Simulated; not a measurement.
# N₂ on a two-dimensional sheet of SiGe of the honeycomb type: a line through an energy map, part 2 of 4

How does the energy of N₂ on a two-dimensional sheet of SiGe of the honeycomb type (8 atoms of substrate and one adsorbate in a 2 × 2 cell) vary with height of the N2 axis above the plane of Si1, at distance N9-N10 = 1.269 Å?

DFT PBE+D3(BJ), scalar-relativistic, plane waves, PAW.

### Step 6. Point (1.269 Å, 1.76 Å)

Input file input.yaml:

```yaml
crystal:
  lattice:
    - [7.8413034533, -1.0e-10, 0.0]
    - [-3.9206517266, 6.7907679894, 0.0]
    - [0.0, 0.0, 18.5880094219]
  atoms:
    - { symbol: Si, position: [0.1666666667, 0.3333333333, 0.246826291] }
    - { symbol: Si, position: [0.1666666667, 0.8333333333, 0.246826291] }
    - { symbol: Si, position: [0.6666666667, 0.3333333333, 0.246826291] }
    - { symbol: Si, position: [0.6666666667, 0.8333333333, 0.246826291] }
    - { symbol: Ge, position: [0.3333333333, 0.1666666667, 0.2151924883] }
    - { symbol: Ge, position: [0.3333333333, 0.6666666667, 0.2151924883] }
    - { symbol: Ge, position: [0.8333333333, 0.1666666667, 0.2151924883] }
    - { symbol: Ge, position: [0.8333333333, 0.6666666667, 0.2151924883] }
    - { symbol: "N", position: [0.4190823307, 0.5, 0.3415109858] }
    - { symbol: "N", position: [0.5809176693, 0.5, 0.3415109858] }
basis:
  ecutwfc: 420
kpoints:
  mp_grid: { grid: [6, 6, 1] }
hamiltonian:
  xc: pbe
  pseudopotentials: { kind: paw, paw: { folder: soft_1 } }
  dispersion: d3bj
scf:
  occupations: { method: gaussian, width: 0.1 }
output:
  forces: true
  eigenvalues: true
efield:
  axis: 3
  dipole_correction: true
  ramp_width: 0.04
```

Started as:

```
$ dft run input.yaml --threads 1 --pin off --max-ram 3072MiB --backend cpu --events-out ev --progress --plain --runs-dir out
```

The log of the run:

```text
Warning: RAYON_NUM_THREADS=1 ignored (pool sized by the plan → 1); use --threads N
Engine: dft, aarch64-unknown-linux-gnu
Pseudopotentials: kind: paw
Pseudopotential: Si, paw, valence charge 4, recommended cutoff 420 eV (normal), <dir>
Pseudopotential: Ge, paw, valence charge 14, recommended cutoff 420 eV (normal), <dir>
Pseudopotential: N, paw, valence charge 5, recommended cutoff 420 eV (normal), <dir>
Functional definition: PBE
  parameter kappa = 0.804
  parameter beta = 0.06672455060314922
  exchange = pbe_x(kappa = kappa, mu = beta*pi^2/3)
  correlation = pbe_c(beta = beta)
Crystal: 10 atoms, lattice volume = 989.783 Å³
Basis set: ecut = 420 eV, 19293 PW (Γ), exchange–correlation on 108×108×250 points (8 copies of the dense FFT grid, shifted against one another)
Bands: 51, of which v1, the nominal top of the filled ones, is band 41 counted from 1 (40 counted from 0)
Symmetry: 2 space group operations
Space group: Cm (ITA 8), of the structure as read, at distance tolerance 1.0e-4 Å
k-points: 13 of 36 (time reversal used)
Non-local potential: Si, projectors of the file, l = 0: 2, l = 1: 2, l = 2: 1
Non-local potential: Ge, projectors of the file, l = 0: 2, l = 1: 2, l = 2: 3, l = 3: 1
Non-local potential: N, projectors of the file, l = 0: 2, l = 1: 2, l = 2: 1
PAW form: soft (Blöchl's): semilocal exchange-correlation on the pseudo side does not see the compensation charge
PAW one-centre angular grid: Si, 110 points (default); XC on 64 Gauss nodes
PAW one-centre angular grid: Ge, 590 points (default); XC on 64 Gauss nodes
PAW one-centre angular grid: N, 110 points (default); XC on 64 Gauss nodes
Initial density: superposition of atomic densities (neutral atoms: chi_scale 0, normalization atom)
Initial wavefunctions: pseudopotential atomic-orbital guess
Functional: x = pbe(κ = 0.804, μ = 0.2195149727645171), c = pbe(β = 0.06672455060314922)
SCF iter   1: F=—  HF=-20487.033340 eV  |F-HF|=—  |Δ(HF+E_count)|=         —  Δρ=2.19e-2  dr2=4.71e0  ethr=3.10e-3  p=0.000 e·Å  D=3.14e-7 V/Å  ΔV_dip=-0.00 eV  dr2_dipole=6.96e-2  V_vac-E_F(+/−)=6.09/6.09 eV  ⟨swp⟩=13.9  Hψ=3505  notcnv=0
efield: sawtooth ramp at fractional position 0.7584 (placed from the atoms, in the widest stretch of the axis that holds none; the zero of the levels goes with the place), width 0.0400; the density the first Hamiltonian is built on has a dipole p = 0.000 e·Å; the dipole correction subtracts the counter field D = 3.14e-7 V/Å, which shifts the + side's vacuum level by -0.00 eV against the − side's; the planar-averaged density in the ramp window peaks in size at 2.8e-7 e/Å³
preconditioner: auto → LDOS  [insulator: Δε(μ)=0.203 eV  Ē_g=7.555 eV  σ=0.100 eV  W_gap=0.84  n_scr=94 (ndim 8)  ℏωp=7.5 eV  f_vac=0.699  D(μ)=0.82/eV (n_scr^D=2)  ε∞_Penn≈2.0  β→1.0]
SCF iter   2: F=—  HF=-20485.992131 eV  |F-HF|=—  |Δ(HF+E_count)|=    1.04e0  Δρ=7.69e-3  dr2=7.75e-1  ethr=3.10e-3  p=-0.130 e·Å  D=-2.39e-2 V/Å  ΔV_dip=0.44 eV  dr2_dipole=4.22e-2  V_vac-E_F(+/−)=4.73/4.29 eV  ⟨swp⟩=3.4  Hψ=1251  notcnv=0  defer=26
SCF iter   3: F=—  HF=-20485.872761 eV  |F-HF|=—  |Δ(HF+E_count)|=   1.19e-1  Δρ=2.21e-3  dr2=1.81e-1  ethr=9.45e-4  p=0.008 e·Å  D=1.50e-3 V/Å  ΔV_dip=-0.03 eV  dr2_dipole=1.85e-2  V_vac-E_F(+/−)=4.86/4.88 eV  ⟨swp⟩=3.5  Hψ=1151  notcnv=0  defer=31
SCF iter   4: F=—  HF=-20485.839531 eV  |F-HF|=—  |Δ(HF+E_count)|=   3.32e-2  Δρ=4.74e-4  dr2=7.78e-3  ethr=2.21e-4  p=-0.063 e·Å  D=-1.16e-2 V/Å  ΔV_dip=0.22 eV  dr2_dipole=5.48e-4  V_vac-E_F(+/−)=4.94/4.72 eV  ⟨swp⟩=2.9  Hψ=959  notcnv=0  defer=27
SCF iter   5: F=—  HF=-20485.838432 eV  |F-HF|=—  |Δ(HF+E_count)|=   1.10e-3  Δρ=1.44e-4  dr2=4.06e-4  ethr=9.48e-6  p=-0.052 e·Å  D=-9.57e-3 V/Å  ΔV_dip=0.18 eV  dr2_dipole=7.79e-6  V_vac-E_F(+/−)=4.90/4.72 eV  ⟨swp⟩=2.0  Hψ=869  notcnv=0  defer=27
SCF iter   6: F=—  HF=-20485.838492 eV  |F-HF|=—  |Δ(HF+E_count)|=   5.92e-5  Δρ=5.71e-5  dr2=8.58e-5  ethr=4.95e-7  p=-0.050 e·Å  D=-9.16e-3 V/Å  ΔV_dip=0.17 eV  dr2_dipole=3.12e-6  V_vac-E_F(+/−)=4.89/4.72 eV  ⟨swp⟩=2.0  Hψ=881  notcnv=0  defer=27
SCF iter   7: F=—  HF=-20485.838561 eV  |F-HF|=—  |Δ(HF+E_count)|=   6.92e-5  Δρ=1.98e-5  dr2=4.29e-6  ethr=1.05e-7  p=-0.051 e·Å  D=-9.32e-3 V/Å  ΔV_dip=0.17 eV  dr2_dipole=5.41e-8  V_vac-E_F(+/−)=4.89/4.72 eV  ⟨swp⟩=2.0  Hψ=812  notcnv=0  defer=27
SCF iter   8: F=—  HF=-20485.838570 eV  |F-HF|=—  |Δ(HF+E_count)|=   9.19e-6  Δρ=7.23e-6  dr2=1.01e-6  ethr=5.23e-9  p=-0.051 e·Å  D=-9.28e-3 V/Å  ΔV_dip=0.17 eV  dr2_dipole=1.22e-8  V_vac-E_F(+/−)=4.89/4.72 eV  ⟨swp⟩=2.0  Hψ=904  notcnv=0  defer=27
SCF iter   9: F=-20485.838571 eV  HF=-20485.838571 eV  |F-HF|=1.99e-7  |Δ(HF+E_count)|=   9.53e-7  Δρ=2.05e-6  dr2=4.73e-8  ethr=1.22e-10  p=-0.051 e·Å  D=-9.30e-3 V/Å  ΔV_dip=0.17 eV  dr2_dipole=1.08e-9  V_vac-E_F(+/−)=4.89/4.72 eV  ⟨swp⟩=16.2  Hψ=4037  notcnv=0
SCF 1 converged in 9 iterations: F = -20485.838571 eV  dr2 = 4.73e-8
SCF converged after 9 iterations
Free energy (F): -20485.838571 eV
Harris-Foulkes:  -20485.838571 eV  (|F-HF|=1.99e-7)
Internal energy: -20485.832669 eV  (E = F + TS)
E sigma→0 (E₀):  -20485.835620 eV
Entropy (-TS):   -0.005902 eV (-0.590 meV/atom)
Fermi energy:    -2.515554 eV
Dipole field:    D = -0.009279 V/Å  (p = -0.050757 e·Å, saw-weighted, corrected)
Work function:   Φ+ = 4.8907 eV   Φ− = 4.7183 eV
Levels:          The Fermi level and band energies are counted from a zero that moves with the ramp; work functions are not
--- Per-component energies (eV) ---
  E_band       = -1422.233748
  E_kinetic    = 766.710328
  E_local      = -35553.655516  (includes V_loc(G=0)·N_el)
  E_nonlocal   = 1031.451891
  E_hartree    = 17061.111542
  E_xc         = -621.005957
  E_vxc        = -587.209724  (∫ρ·V_xc dr)
  E_paw        = -10347.587216  (= ΣΔE_a)
  E_vpaw       = -1201.162849  (= ΣTr[D̂ρ^β])
  E_aug_tail   = 0.001835  (compensation charges beyond the density's cutoff)
  E_efield     = 0.000235  (sawtooth field / dipole correction)
  E_vefield    = -0.587654  (∫n·V_field dr)
  E_ewald      = 7178.755263
  E_disp       = -1.615075  (pairwise vdW)
  E_smearing   = -0.005902  (= −TS)
  E_closure    = -0.000000  (closes the sum)
  Σ components = -20485.838571   (vs F -20485.838571, Δ=0.00e0)
--- Forces (eV/Å), atoms counted from 1 ---
  atom   1  Si     0.04173064    -0.16055904    -0.15605809
  atom   2  Si     0.00000000     0.20951663    -0.14868841
  atom   3  Si    -0.04173064    -0.16055904    -0.15605809
  atom   4  Si     0.00000000     0.48856894    -0.21069238
  atom   5  Ge    -0.00000000    -0.37837951    -0.42971820
  atom   6  Ge    -0.18045911     0.16010006    -0.41691739
  atom   7  Ge    -0.00000000    -0.11231011    -0.18122200
  atom   8  Ge     0.18045911     0.16010006    -0.41691739
  atom   9  N      9.78389316    -0.10326310     1.05810907
  atom  10  N     -9.78389316    -0.10326310     1.05810907
  max |Σ_I F_I| component: 5.38e-5 eV/Å
--- Band table (eV; the first three rows and the last of 13) ---
  k-point 0: bands = ["-26.8404", "-26.8367", "-26.8173", "-26.8140", "-26.8106", "-26.8098", "-26.7945", "-26.7736", "-26.7677", "-26.7665", "-26.7635", "-26.7611", "-26.7594", "-26.7253", "-26.7248", "-26.6598", "-26.6459", "-26.6419", "-26.6184", "-26.6086", "-23.1714", "-13.7732", "-12.9513", "-11.6812", "-11.5803", "-11.1511", "-10.1315", "-9.6972", "-9.6106", "-8.1160", "-7.8952", "-7.6277", "-5.0886", "-4.7884", "-4.7349", "-4.6523", "-3.4956", "-3.4507", "-3.3055", "-3.1947", "-3.1066", "-2.3994", "-1.7077", "-1.3144", "-1.1754", "-1.1504", "-0.9495", "-0.7811", "-0.5181", "-0.1830", "0.5312"]
  k-point 1: bands = ["-26.8404", "-26.8366", "-26.8173", "-26.8140", "-26.8106", "-26.8098", "-26.7945", "-26.7736", "-26.7676", "-26.7665", "-26.7635", "-26.7610", "-26.7593", "-26.7255", "-26.7249", "-26.6598", "-26.6459", "-26.6420", "-26.6185", "-26.6086", "-23.1714", "-13.6962", "-12.9575", "-12.0124", "-11.6222", "-11.1803", "-9.8693", "-9.4949", "-9.4223", "-8.1458", "-7.8288", "-7.6331", "-5.1967", "-5.1387", "-4.8950", "-4.6925", "-3.9122", "-3.5483", "-3.5195", "-3.3788", "-3.1519", "-2.3711", "-1.5598", "-1.1343", "-0.9254", "-0.7051", "-0.5960", "-0.5197", "-0.1870", "0.0040", "0.6053"]
  k-point 2: bands = ["-26.8403", "-26.8366", "-26.8173", "-26.8140", "-26.8106", "-26.8097", "-26.7944", "-26.7735", "-26.7676", "-26.7666", "-26.7635", "-26.7610", "-26.7591", "-26.7258", "-26.7250", "-26.6599", "-26.6459", "-26.6420", "-26.6186", "-26.6086", "-23.1713", "-13.4679", "-12.9698", "-12.5761", "-11.6930", "-11.2309", "-9.5255", "-9.2475", "-8.8792", "-8.1100", "-7.6690", "-7.5637", "-5.7505", "-5.7424", "-5.4110", "-4.5123", "-4.4970", "-3.8221", "-3.8196", "-3.4109", "-3.2249", "-2.2877", "-1.2807", "-0.8742", "-0.8044", "-0.2757", "-0.2479", "-0.1706", "0.4981", "0.9893", "1.0907"]
  k-point 12: bands = ["-26.8385", "-26.8383", "-26.8157", "-26.8156", "-26.8102", "-26.8101", "-26.7944", "-26.7736", "-26.7674", "-26.7641", "-26.7629", "-26.7623", "-26.7612", "-26.7257", "-26.7247", "-26.6600", "-26.6459", "-26.6420", "-26.6186", "-26.6087", "-23.1713", "-13.3903", "-12.9937", "-12.4788", "-12.0539", "-11.2495", "-9.8033", "-8.5842", "-8.3325", "-8.0268", "-7.7400", "-7.4695", "-6.4862", "-6.1472", "-5.2969", "-4.6698", "-4.4953", "-4.2181", "-4.1373", "-3.4691", "-2.7970", "-2.0539", "-1.5495", "-1.0926", "-0.5146", "-0.1149", "0.3034", "0.4485", "0.6163", "1.2620", "1.6853"]
```

It took 47 s on 1 thread of Arm Neoverse V2, shared host; peak memory 1 GiB.

This gives work function 4.89 eV (top face), 4.72 eV (bottom face); gap on the mesh 0.10 eV, too small against the smearing to count; dipole along +c -0.051 e·Å per cell.

### Step 7. Point (1.269 Å, 2.08 Å)

Edit input.yaml of step 6 so:

```diff
@@ -14,4 +14,4 @@
     - { symbol: Ge, position: [0.8333333333, 0.6666666667, 0.2151924883] }
-    - { symbol: "N", position: [0.4190823307, 0.5, 0.3415109858] }
-    - { symbol: "N", position: [0.5809176693, 0.5, 0.3415109858] }
+    - { symbol: "N", position: [0.4190823307, 0.5, 0.3587263849] }
+    - { symbol: "N", position: [0.5809176693, 0.5, 0.3587263849] }
 basis:
```

Started as:

```
$ dft run input.yaml --threads 1 --pin off --max-ram 3072MiB --backend cpu --events-out ev --progress --plain --runs-dir out
```

The log of the run, cut to the lines that bear on the results:

```text
[...]
SCF converged after 9 iterations
Free energy (F): -20486.346116 eV
[...]
E sigma→0 (E₀):  -20486.343549 eV
Entropy (-TS):   -0.005133 eV (-0.513 meV/atom)
Fermi energy:    -2.482683 eV
Dipole field:    D = -0.012314 V/Å  (p = -0.067358 e·Å, saw-weighted, corrected)
Work function:   Φ+ = 4.8805 eV   Φ− = 4.6516 eV
[...]
  atom   2  Si     0.00000000     0.12496618    -0.06330755
  atom   3  Si    -0.05226904    -0.06682447    -0.07780794
  atom   4  Si     0.00000000     0.28154848    -0.19515448
  atom   5  Ge    -0.00000000    -0.17017155    -0.23905451
  atom   6  Ge    -0.06880472     0.06067605    -0.20035937
  atom   7  Ge    -0.00000000    -0.06867350    -0.07710018
  atom   8  Ge     0.06880472     0.06067605    -0.20035937
[...]
--- Band table (eV; the first three rows and the last of 13) ---
[...]
```

Run time: 46 s. Hardware: 1 thread of Arm Neoverse V2, shared host; peak memory 1 GiB.

This gives work function 4.88 eV (top face), 4.65 eV (bottom face); gap on the mesh 0.09 eV, too small against the smearing to count; dipole along +c -0.067 e·Å per cell.

### Step 8. Point (1.269 Å, 2.60 Å)

Edit input.yaml of step 7 so:

```diff
@@ -14,4 +14,4 @@
     - { symbol: Ge, position: [0.8333333333, 0.6666666667, 0.2151924883] }
-    - { symbol: "N", position: [0.4190823307, 0.5, 0.3587263849] }
-    - { symbol: "N", position: [0.5809176693, 0.5, 0.3587263849] }
+    - { symbol: "N", position: [0.4190823307, 0.5, 0.3867014084] }
+    - { symbol: "N", position: [0.5809176693, 0.5, 0.3867014084] }
 basis:
@@ -29,2 +29,6 @@
   eigenvalues: true
+  write_density: true
+  write_potential: true
+  elf: true
+  volumetric_format: npy
 efield:
```

Started as:

```
$ dft run input.yaml --threads 1 --pin off --max-ram 3072MiB --backend cpu --events-out ev --progress --plain --runs-dir out
```

The log of the run:

```text
[... 37 lines left out ...]
SCF 1 converged in 9 iterations: F = -20486.677337 eV  dr2 = 1.35e-8
WARN: The output density's exchange-correlation potential varies sharply where the density is thin. Do not read a vacuum level from v_tot or v_xc, or from such a field of the output density. On a cell that repeats whose density bears no net charge and no dipole along the vacuum's axis use v_es (v_loc + v_h of the components); under efield.dipole_correction with no amplitude use v_es + v_field, which holds any external_charges[].barrier, or the levels of the report's work_function block, which leave it out; under a non-zero efield.amplitude the vacuum is tilted and has no level; on a cell that repeats and bears such a dipole with no correction it is tilted too, and efield.dipole_correction with no amplitude gives each side of its ramp a level where efield: is served; in a cell that repeats whose density bears a net charge (total_charge, or a fill off its count) it is curved and has none; of a slab under crystal.periodic whose density bears no net charge use v_es, which has a level on each side, short of where the two are joined; of another it falls or rises all the way out and has none; of a slab beside external_charges read slab_vacuum_level instead, which it has where they leave it neutral. The grid or the basis barely resolves most such structure, and the values can differ between equally converged runs; as a rule a tighter scf.convergence.dr2_threshold does not remove it. Where the density itself ripples (under the LDA too) a higher basis.ecutwfc lessens it. The files hold the spikes' plane waves up to the density's cutoff. Files: v_tot_of_output_density and the like, and their columns of v_z.tsv (output.write_potential); v_xc_of_output_density and the like, and their columns of v_comp_z.tsv (output.write_potential_components). Measured: with its Gaussian average of σ = 0.25 Å subtracted twice, the exchange-correlation potential is over 0.1 eV at 107 of the grid points where the equally averaged density (valence and model cores) is under 1e-3 e/Å³, and 0.533 eV at the most among them, at an averaged density of 7.2e-7 e/Å³. The input density's (outcome.potential() and, of a run that writes arrays, v_tot and v_xc) is over 0.1 eV, so measured, at 94 points of its own thin density, 0.231 eV at the most. See output.write_potential in the manual, Limitations
SCF converged after 9 iterations
Free energy (F): -20486.677337 eV
Harris-Foulkes:  -20486.677337 eV  (|F-HF|=3.01e-8)
Internal energy: -20486.671851 eV  (E = F + TS)
E sigma→0 (E₀):  -20486.674594 eV
Entropy (-TS):   -0.005486 eV (-0.549 meV/atom)
Fermi energy:    -2.426962 eV
Dipole field:    D = -0.014819 V/Å  (p = -0.081059 e·Å, saw-weighted, corrected)
Work function:   Φ+ = 4.8369 eV   Φ− = 4.5614 eV
Levels:          The Fermi level and band energies are counted from a zero that moves with the ramp; work functions are not
--- Per-component energies (eV) ---
  E_band       = -1420.281929
  E_kinetic    = 760.239741
  E_local      = -34119.999822  (includes V_loc(G=0)·N_el)
  E_nonlocal   = 1031.309272
  E_hartree    = 16347.374160
  E_xc         = -618.746918
  E_vxc        = -584.121905  (∫ρ·V_xc dr)
  E_paw        = -10347.440657  (= ΣΔE_a)
  E_vpaw       = -1201.129927  (= ΣTr[D̂ρ^β])
  E_aug_tail   = 0.001795  (compensation charges beyond the density's cutoff)
  E_efield     = 0.000601  (sawtooth field / dipole correction)
  E_vefield    = -1.323928  (∫n·V_field dr)
  E_ewald      = 6462.165821
  E_disp       = -1.575844  (pairwise vdW)
  E_smearing   = -0.005486  (= −TS)
  E_closure    = -0.000000  (closes the sum)
  Σ components = -20486.677337   (vs F -20486.677337, Δ=0.00e0)
--- Forces (eV/Å), atoms counted from 1 ---
  atom   1  Si     0.03259731    -0.01368205    -0.00523932
  atom   2  Si     0.00000000     0.05125185    -0.00548302
  atom   3  Si    -0.03259731    -0.01368205    -0.00523932
  atom   4  Si     0.00000000     0.09223459    -0.08856268
  atom   5  Ge    -0.00000000    -0.03594172    -0.07744320
  atom   6  Ge    -0.00123094     0.00587352    -0.03812716
  atom   7  Ge    -0.00000000    -0.03732954    -0.00939662
  atom   8  Ge     0.00123094     0.00587352    -0.03812716
  atom   9  N     12.30416245    -0.02730204     0.13382673
  atom  10  N    -12.30416245    -0.02730204     0.13382673
  max |Σ_I F_I| component: 3.50e-5 eV/Å
--- Band table (eV; the first three rows and the last of 13) ---
  k-point 0: bands = ["-26.7806", "-26.7768", "-26.7703", "-26.7563", "-26.7542", "-26.7535", "-26.7528", "-26.7469", "-26.7463", "-26.7274", "-26.7109", "-26.7095", "-26.7083", "-26.7063", "-26.7059", "-26.7033", "-26.6999", "-26.6985", "-26.6641", "-26.6626", "-23.2042", "-13.6804", "-12.2026", "-11.5692", "-11.5546", "-11.5081", "-9.6624", "-9.6050", "-9.5971", "-7.9810", "-7.9368", "-7.6159", "-5.4588", "-4.7000", "-4.6860", "-4.6800", "-3.5258", "-3.4568", "-3.4073", "-3.1787", "-3.1695", "-1.9280", "-1.6990", "-1.5475", "-1.1542", "-1.1028", "-0.9202", "-0.8942", "-0.8467", "-0.8301", "0.2869"]
  k-point 1: bands = ["-26.7805", "-26.7767", "-26.7704", "-26.7563", "-26.7542", "-26.7535", "-26.7528", "-26.7469", "-26.7464", "-26.7273", "-26.7110", "-26.7094", "-26.7078", "-26.7061", "-26.7059", "-26.7034", "-26.7001", "-26.6991", "-26.6642", "-26.6627", "-23.2042", "-13.6013", "-12.2055", "-11.8968", "-11.5934", "-11.5422", "-9.5107", "-9.4762", "-9.1703", "-7.9842", "-7.9306", "-7.6144", "-5.4586", "-5.0785", "-5.0540", "-4.6222", "-3.9057", "-3.6835", "-3.4938", "-3.3980", "-3.3360", "-1.8620", "-1.5723", "-1.3386", "-1.0778", "-0.8339", "-0.7475", "-0.4685", "-0.3511", "-0.3361", "0.3297"]
  k-point 2: bands = ["-26.7801", "-26.7766", "-26.7706", "-26.7562", "-26.7541", "-26.7534", "-26.7528", "-26.7470", "-26.7466", "-26.7270", "-26.7110", "-26.7093", "-26.7065", "-26.7059", "-26.7056", "-26.7035", "-26.7005", "-26.7005", "-26.6645", "-26.6628", "-23.2042", "-13.3659", "-12.4676", "-12.2119", "-11.6623", "-11.6027", "-9.2414", "-9.2160", "-8.2949", "-7.9617", "-7.8631", "-7.6048", "-5.8162", "-5.6992", "-5.6515", "-4.6903", "-4.4156", "-4.1458", "-3.7012", "-3.5032", "-3.4067", "-1.7199", "-1.3628", "-1.0575", "-0.9468", "-0.7540", "-0.2500", "-0.1912", "0.3715", "0.9253", "0.9367"]
  k-point 12: bands = ["-26.7786", "-26.7783", "-26.7703", "-26.7551", "-26.7545", "-26.7537", "-26.7533", "-26.7470", "-26.7464", "-26.7270", "-26.7091", "-26.7084", "-26.7079", "-26.7075", "-26.7054", "-26.7040", "-26.7006", "-26.6998", "-26.6644", "-26.6631", "-23.2042", "-13.1392", "-12.6930", "-12.2812", "-12.0900", "-11.1791", "-9.7022", "-8.3618", "-8.0609", "-7.9333", "-7.6453", "-7.5508", "-6.4672", "-6.2713", "-5.3533", "-4.6974", "-4.5994", "-4.3043", "-4.1532", "-3.9089", "-2.9016", "-1.9642", "-1.2965", "-1.1082", "-0.5691", "-0.2608", "0.1384", "0.2043", "0.4184", "1.0942", "1.6388"]
```

It took 63 s on 1 thread of Arm Neoverse V2, shared host; peak memory 1.1 GiB.

This gives work function 4.84 eV (top face), 4.56 eV (bottom face); gap on the mesh 0.07 eV, too small against the smearing to count; dipole along +c -0.081 e·Å per cell.

The maps below are laid out on this run's own conventional cell (a, b, c = 13.582, 7.841, 18.588 Å).

Density in a lattice plane of the grid's cell (edges 13.58 and 18.59 Å, at 0.000 of the third edge), which holds Si and Ge.

Ten even steps from ' ' (0.00 e/Å³) to '@' (21.84 e/Å³):
```
                                    
                                    
                                    
                                    
                                    
                                    
                                    
                                    
                                    
                                    
                                    
                                    
                                    
                                    
                                    
            @@                @@    
                                    
                                    
                                    
                                    
```
Columns run along the first of these edges and rows up along the second, over one cell in 18 and 20 even steps from the bottom left corner. Atoms in the plane (fractional): Si at (0.17, 0.25), Si at (0.67, 0.25), Ge at (0.33, 0.22), Ge at (0.83, 0.22).

ELF in the same plane.

Ten even steps from '0' (0.00) to '9' (0.85):
```
000000000000000000
000000000000000000
000000000000000000
000000000000000000
000000000000000000
000000000000000000
000000000000000000
000000000000000000
000000000000000000
000000000000000000
000033000000033000
000067100000067100
002000000002000000
029984220029984220
026696342026696342
016595252016595252
002247771002247771
000002420000002420
000000000000000000
000000000000000000
```
Columns run along the first of these edges and rows up along the second, over one cell in 18 and 20 even steps from the bottom left corner. Atoms in the plane (fractional): Si at (0.17, 0.25), Si at (0.67, 0.25), Ge at (0.33, 0.22), Ge at (0.83, 0.22).

Both are smooth fields of the valence electrons: close to the nuclei they are not physical.

Maxima of ELF outside the ion cores: 0.95 beside N, off the lines to its neighbours, 0.7 Å from N; 0.91 on the Si–Ge line, 1.0 Å from Si; 0.87 beside Si, off the lines to its neighbours, 1.1 Å from Si.

(Continued in part 3 of 4.)
